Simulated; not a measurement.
**CH6BPS: rigid scan of one bond length from a Python script**

A script is to give a rigid scan of one bond length; the system is CH6BPS. SMILES: CSBP.

Computed with the Python package of the program. Level of theory: r2SCAN0/def2-SVP.

## Step 1: Starting point

Bond lengths: C1–S2 1.820 Å, S2–B3 1.887 Å, B3–P4 1.930 Å, C1–H5 1.110 Å, C1–H6 1.110 Å, C1–H7 1.109 Å, B3–H8 1.181 Å, P4–H9 1.453 Å, P4–H10 1.453 Å. Angles: C1–S2–B3 94.1°, S2–C1–H5 110.3°, S2–C1–H6 110.3°, S2–C1–H7 108.9°, H5–C1–H6 109.9°, H5–C1–H7 108.7°, H6–C1–H7 108.7°, S2–B3–P4 120.4°, S2–B3–H8 119.8°, P4–B3–H8 119.8°, B3–P4–H9 94.6°, B3–P4–H10 93.5°, H9–P4–H10 94.8°.

The script holds or builds the structure itself.

## Step 2: The code

run_scan.py reads:

```python
# -*- coding: utf-8 -*-
"""Potential curve of CH6BPS along one bond."""

import warnings

import dft as az
import numpy as np


def main():
    warnings.simplefilter("ignore", az.DeckWarning)

    geometry_ang = [
        ("C", [-1.5333, 0.3156, 0.2605]),
        ("S", [-0.6453, 0.7416, -1.2698]),
        ("B", [0.7288, -0.5201, -0.9847]),
        ("P", [2.3142, -0.0302, 0.0011]),
        ("H", [-0.8889, 0.5045, 1.1449]),
        ("H", [-1.8442, -0.7502, 0.241]),
        ("H", [-2.44, 0.9497, 0.339]),
        ("H", [0.6129, -1.6188, -1.402]),
        ("H", [1.7589, 1.2155, 0.5013]),
        ("H", [1.9368, -0.8076, 1.1687]),
    ]
    mol = az.Crystal.molecule()
    for symbol, xyz in geometry_ang:
        mol = mol.atom(symbol, xyz)

    symbols = [site.symbol for site in mol.cartesian_sites]
    start = np.array([site.position_ang for site in mol.cartesian_sites])
    axis = (start[0] - start[1]) / np.linalg.norm(start[0] - start[1])
    moving = [0, 4, 5, 6]
    lengths, energies = [1.601, 1.674, 1.747, 1.82, 1.893, 1.965, 2.038, 2.147], []
    for length in lengths:
        xyz = start.copy()
        xyz[moving] += (length - np.linalg.norm(start[0] - start[1])) * axis
        point = az.Crystal.molecule()
        for symbol, place in zip(symbols, xyz):
            point = point.atom(symbol, place.tolist())
        calc = point.calculation().basis(gaussian="def2-SVP").functional("R2SCAN0")
        r = calc.run().report
        energies.append(r["free_energy_ev"])
        print(f"r = {length:6.3f} A  E = {energies[-1]:.5f} eV  <S^2> = {abs(r['mean_field']['state']['spin_squared']):.3f}")

    # quartic fit about the minimum
    fit = np.polynomial.Polynomial.fit(lengths, np.array(energies) - min(energies), 4).convert()
    roots = [r.real for r in fit.deriv().roots() if abs(r.imag) < 1e-9 and fit.deriv(2)(r.real) > 0]
    r_e = min(roots, key=lambda r: abs(r - lengths[int(np.argmin(energies))]))
    print(f"minimum of the fit at {r_e:.4f} A, force constant {fit.deriv(2)(r_e):.2f} eV/A^2")


if __name__ == "__main__":
    main()
```

## Step 3: The calls as engine input

The engine receives this input (first run):

```yaml
crystal:
  periodic: [false, false, false]
  atoms:
    - { symbol: C, position_ang: [-1.4265135174353591, 0.36682865041952367, 0.07647370014789417] }
    - { symbol: S, position_ang: [-0.6453, 0.7416, -1.2698] }
    - { symbol: B, position_ang: [0.7288, -0.5201, -0.9847] }
    - { symbol: P, position_ang: [2.3142, -0.0302, 0.0011] }
    - { symbol: H, position_ang: [-0.7821135174353591, 0.5557286504195237, 0.9608737001478942] }
    - { symbol: H, position_ang: [-1.737413517435359, -0.6989713495804762, 0.05697370014789416] }
    - { symbol: H, position_ang: [-2.333213517435359, 1.0009286504195236, 0.1549737001478942] }
    - { symbol: H, position_ang: [0.6129, -1.6188, -1.402] }
    - { symbol: H, position_ang: [1.7589, 1.2155, 0.5013] }
    - { symbol: H, position_ang: [1.9368, -0.8076, 1.1687] }
basis:
  gaussian:
    orbitals: def2-SVP
hamiltonian:
  xc: r2scan0
```

## Step 4: The run

Run with:

```console
$ python run_scan.py
```

The program printed:

```text
r =  1.601 A  E = -21923.50924 eV  <S^2> = 0.000
r =  1.674 A  E = -21923.95148 eV  <S^2> = 0.000
r =  1.747 A  E = -21924.17512 eV  <S^2> = 0.000
r =  1.820 A  E = -21924.24193 eV  <S^2> = 0.000
r =  1.893 A  E = -21924.19713 eV  <S^2> = 0.000
r =  1.965 A  E = -21924.07625 eV  <S^2> = 0.000
r =  2.038 A  E = -21923.90048 eV  <S^2> = 0.000
r =  2.147 A  E = -21923.57645 eV  <S^2> = 0.000
minimum of the fit at 1.8223 A, force constant 20.78 eV/A^2
```

It took 51 s on 1 thread of Arm Neoverse V1, shared host; peak memory 0.26 GiB.

## Step 5: What changed from run to run

The engine's inputs for some of the other runs:

Run 4, against run 1:

```diff
@@ -4 +4 @@
-    - { symbol: C, position_ang: [-1.4265135174353591, 0.36682865041952367, 0.07647370014789417] }
+    - { symbol: C, position_ang: [-1.5333753290020948, 0.3155638624381843, 0.2606298152836774] }
@@ -8,3 +8,3 @@
-    - { symbol: H, position_ang: [-0.7821135174353591, 0.5557286504195237, 0.9608737001478942] }
-    - { symbol: H, position_ang: [-1.737413517435359, -0.6989713495804762, 0.05697370014789416] }
-    - { symbol: H, position_ang: [-2.333213517435359, 1.0009286504195236, 0.1549737001478942] }
+    - { symbol: H, position_ang: [-0.8889753290020947, 0.5044638624381842, 1.1450298152836775] }
+    - { symbol: H, position_ang: [-1.8442753290020948, -0.7502361375618157, 0.24112981528367738] }
+    - { symbol: H, position_ang: [-2.4400753290020947, 0.9496638624381842, 0.3391298152836774] }
```

Run 5, against run 1:

```diff
@@ -4 +4 @@
-    - { symbol: C, position_ang: [-1.4265135174353591, 0.36682865041952367, 0.07647370014789417] }
+    - { symbol: C, position_ang: [-1.5689959328576732, 0.29847559977773785, 0.3220151869956051] }
@@ -8,3 +8,3 @@
-    - { symbol: H, position_ang: [-0.7821135174353591, 0.5557286504195237, 0.9608737001478942] }
-    - { symbol: H, position_ang: [-1.737413517435359, -0.6989713495804762, 0.05697370014789416] }
-    - { symbol: H, position_ang: [-2.333213517435359, 1.0009286504195236, 0.1549737001478942] }
+    - { symbol: H, position_ang: [-0.9245959328576733, 0.4873755997777378, 1.206415186995605] }
+    - { symbol: H, position_ang: [-1.8798959328576732, -0.7673244002222621, 0.3025151869956051] }
+    - { symbol: H, position_ang: [-2.4756959328576733, 0.9325755997777379, 0.4005151869956051] }
```

Run 8, against run 1:

```diff
@@ -4 +4 @@
-    - { symbol: C, position_ang: [-1.4265135174353591, 0.36682865041952367, 0.07647370014789417] }
+    - { symbol: C, position_ang: [-1.6929361161359875, 0.23901780915097898, 0.5356026447329972] }
@@ -8,3 +8,3 @@
-    - { symbol: H, position_ang: [-0.7821135174353591, 0.5557286504195237, 0.9608737001478942] }
-    - { symbol: H, position_ang: [-1.737413517435359, -0.6989713495804762, 0.05697370014789416] }
-    - { symbol: H, position_ang: [-2.333213517435359, 1.0009286504195236, 0.1549737001478942] }
+    - { symbol: H, position_ang: [-1.0485361161359874, 0.42791780915097893, 1.4200026447329972] }
+    - { symbol: H, position_ang: [-2.0038361161359877, -0.8267821908490209, 0.5161026447329973] }
+    - { symbol: H, position_ang: [-2.5996361161359873, 0.873117809150979, 0.6141026447329972] }
```

## Step 6: What each run gave

One row for each of the 8 runs:

```
run  distance (Å)  energy from run 4 (eV)  SCF cycles  CPU time (s)
  1          1.60                  0.7327          17           6.1
  2          1.67                  0.2904          18           6.5
  3          1.75                  0.0668          18           6.2
  4          1.82                  0.0000          18           6.2
  5          1.89                  0.0448          18           6.4
  6          1.97                  0.1657          18           6.1
  7          2.04                  0.3414          18             6
  8          2.15                  0.6655          18           6.3
```

## Step 7: Results

| quantity | value |
| --- | --- |
| bond length at the fit's minimum | 1.8223 Å |
| runs compared | 8 |
| range of energy | 0.733 eV |
| lowest point, distance (Å) | 1.82 |

What this shows: The curve has its lowest point inside the range, at 1.82. The ends stand 0.733 and 0.665 eV above it. The distance scanned is the script's pair 1, 0. Notes:
- The rest of the molecule is held rigid at a force-field or estimated start geometry, and the basis set is modest; single-reference methods fail as a bond breaks.
- The orbitals are restricted, so S² is zero by construction.
